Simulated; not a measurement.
**An S vacancy in chalcopyrite CuAlS2, 63 atoms, charge 0**

How high is the barrier for this jump? The start is relaxed, a band joins it to the far end, and PBEsol and HSE06 are the levels used.

All numbers are computed with an electronic-structure code (PAW, plane waves).

### 1 Starting point

63 atoms (16 Cu, 16 Al, 31 S); a = 10.509 Å, b = 10.509 Å, c = 10.460 Å, α = 90.00°, β = 90.00°, γ = 90.00°. All atoms were shaken off their sites by about 0.02 Å along each axis. Defect site 1: (0.624, 0.625, 0.625).

Plan of the steps: (2) PBEsol relaxation at the single k point (¼, ¼, ¼), on 1 × NVIDIA GB200 with 8 threads of Arm Neoverse-V2; (3) HSE06 single point at the single k point (¼, ¼, ¼), on 1 × NVIDIA GB200 with 8 threads of Arm Neoverse-V2; (4) PBEsol band at the single k point (¼, ¼, ¼), on 1 × NVIDIA GB200 with 8 threads of Arm Neoverse-V2; (5) HSE06 single point at the single k point (¼, ¼, ¼), on 1 × NVIDIA GB200 with 8 threads of Arm Neoverse-V2.

### 2 Relaxation of the positions (PBEsol)

Input file in.yaml:

```yaml
crystal:
  lattice:
    - [10.509416, -0.000016, -0.000020]
    - [-0.000016, 10.509416, -0.000020]
    - [-0.000020, -0.000020, 10.460495]
  atoms:
    - { symbol: Cu, position: [0.996362, 0.999022, 0.001654] }
    - { symbol: Cu, position: [0.998005, 0.498449, 0.998353] }
    - { symbol: Cu, position: [0.496539, 0.000082, 0.997161] }
    - { symbol: Cu, position: [0.502222, 0.498668, 0.998223] }
    - { symbol: Cu, position: [0.002125, 0.253450, 0.245474] }
    - { symbol: Cu, position: [0.002726, 0.752605, 0.246774] }
    - { symbol: Cu, position: [0.499330, 0.253380, 0.247953] }
    - { symbol: Cu, position: [0.500315, 0.748503, 0.250933] }
    - { symbol: Cu, position: [0.245651, 0.999335, 0.749928] }
    - { symbol: Cu, position: [0.250345, 0.496453, 0.755821] }
    - { symbol: Cu, position: [0.749262, 0.000278, 0.748090] }
    - { symbol: Cu, position: [0.749505, 0.501494, 0.746159] }
    - { symbol: Cu, position: [0.250789, 0.248400, 0.500933] }
    - { symbol: Cu, position: [0.248467, 0.747470, 0.497548] }
    - { symbol: Cu, position: [0.749994, 0.249977, 0.497407] }
    - { symbol: Cu, position: [0.755916, 0.745414, 0.498906] }
    - { symbol: Al, position: [0.000221, 0.002012, 0.500832] }
    - { symbol: Al, position: [0.001036, 0.501265, 0.504130] }
    - { symbol: Al, position: [0.498713, 0.000161, 0.499500] }
    - { symbol: Al, position: [0.501183, 0.499243, 0.498361] }
    - { symbol: Al, position: [0.250876, 0.001316, 0.251501] }
    - { symbol: Al, position: [0.249503, 0.498021, 0.254770] }
    - { symbol: Al, position: [0.750282, 0.999645, 0.251627] }
    - { symbol: Al, position: [0.749080, 0.497360, 0.249471] }
    - { symbol: Al, position: [0.247679, 0.249353, 0.999359] }
    - { symbol: Al, position: [0.251484, 0.755283, 0.999155] }
    - { symbol: Al, position: [0.751076, 0.251116, 0.003512] }
    - { symbol: Al, position: [0.749514, 0.747646, 0.998300] }
    - { symbol: Al, position: [0.001135, 0.252267, 0.752307] }
    - { symbol: Al, position: [0.999746, 0.752384, 0.750826] }
    - { symbol: Al, position: [0.498927, 0.246677, 0.751599] }
    - { symbol: Al, position: [0.498773, 0.749276, 0.751245] }
    - { symbol: S, position: [0.124300, 0.122208, 0.124748] }
    - { symbol: S, position: [0.124046, 0.623016, 0.125855] }
    - { symbol: S, position: [0.621873, 0.128417, 0.124965] }
    - { symbol: S, position: [0.623213, 0.624194, 0.126180] }
    - { symbol: S, position: [0.126040, 0.122874, 0.621816] }
    - { symbol: S, position: [0.126778, 0.623737, 0.626481] }
    - { symbol: S, position: [0.621883, 0.125162, 0.625395] }
    - { symbol: S, position: [0.374492, 0.375581, 0.126647] }
    - { symbol: S, position: [0.379462, 0.874232, 0.124851] }
    - { symbol: S, position: [0.875751, 0.376594, 0.124956] }
    - { symbol: S, position: [0.872048, 0.877066, 0.123104] }
    - { symbol: S, position: [0.372689, 0.125507, 0.374251] }
    - { symbol: S, position: [0.375265, 0.621755, 0.376688] }
    - { symbol: S, position: [0.874074, 0.126356, 0.374672] }
    - { symbol: S, position: [0.871579, 0.625324, 0.373599] }
    - { symbol: S, position: [0.123707, 0.376828, 0.375654] }
    - { symbol: S, position: [0.123707, 0.877248, 0.375218] }
    - { symbol: S, position: [0.622056, 0.374531, 0.376505] }
    - { symbol: S, position: [0.627259, 0.881202, 0.376566] }
    - { symbol: S, position: [0.124074, 0.374507, 0.877181] }
    - { symbol: S, position: [0.125646, 0.875488, 0.874814] }
    - { symbol: S, position: [0.623608, 0.374073, 0.875062] }
    - { symbol: S, position: [0.623146, 0.873867, 0.875954] }
    - { symbol: S, position: [0.373858, 0.375353, 0.623443] }
    - { symbol: S, position: [0.374925, 0.874725, 0.622054] }
    - { symbol: S, position: [0.876333, 0.374855, 0.625905] }
    - { symbol: S, position: [0.874937, 0.870688, 0.622199] }
    - { symbol: S, position: [0.374285, 0.126617, 0.875664] }
    - { symbol: S, position: [0.373695, 0.625428, 0.874172] }
    - { symbol: S, position: [0.872708, 0.126114, 0.875337] }
    - { symbol: S, position: [0.876471, 0.625245, 0.874381] }
  symmetry: { detect: false }
kpoints:
  mp_grid: { grid: [1, 1, 1], shift: [0.25, 0.25, 0.25] }
hamiltonian:
  xc: pbesol
scf:
  occupations: { method: fermi_dirac, width: 0.01 }
relax:
  f_tol: 0.03
  max_steps: 80
  escape_saddle: false
  adjacent_minimum: "off"
output:
  forces: true
  eigenvalues: true
  populations: true
```

Started as:

```sh
$ dft run in.yaml --threads 8 --pin off --max-ram 118750MiB --runs-dir r --events-out ev --progress --plain --backend cuda --devices 0, --max-vram 170GiB
```

After this run come: HSE06 on the final geometry; Elastic band between the two sites; HSE06 single point.

**Question.** What will these runs give? Wanted: for each run, top filled to lowest empty.

As calculated:

```
                   level         time  top filled to lowest empty (eV)
      PBEsol, relaxation  9.4 s (GPU)                             1.30
                   HSE06   18 s (GPU)                             2.36
HSE06, at the band's top   19 s (GPU)                             1.39
```

| quantity | value |
| --- | --- |
| relaxation | 15 recorded steps, 1.36 eV gained |
| largest shift | 0.79 Å (Cu16) |
| barrier forwards, backwards | 2.63, 2.45 eV |
| jump | S by 3.55 Å |
| band iterations | 18 |
| top less start by HSE06 | 3.26 eV |

**In words.** The relaxation lowers the energy by 1.36 eV; the largest shift is 0.79 Å (Cu16). The PBEsol barrier is 2.63 eV forwards and 2.45 eV back, about 102 times kT at 300 K. The cell's size and k points aren't converged for it. The top is a first-order saddle. On the same two geometries HSE06 gives 3.26 eV. At the same k points, PBEsol gives a spacing 1.06 eV smaller than the 2.36 eV of HSE06. In a defect cell this spacing can involve defect levels, so it need not be the gap.
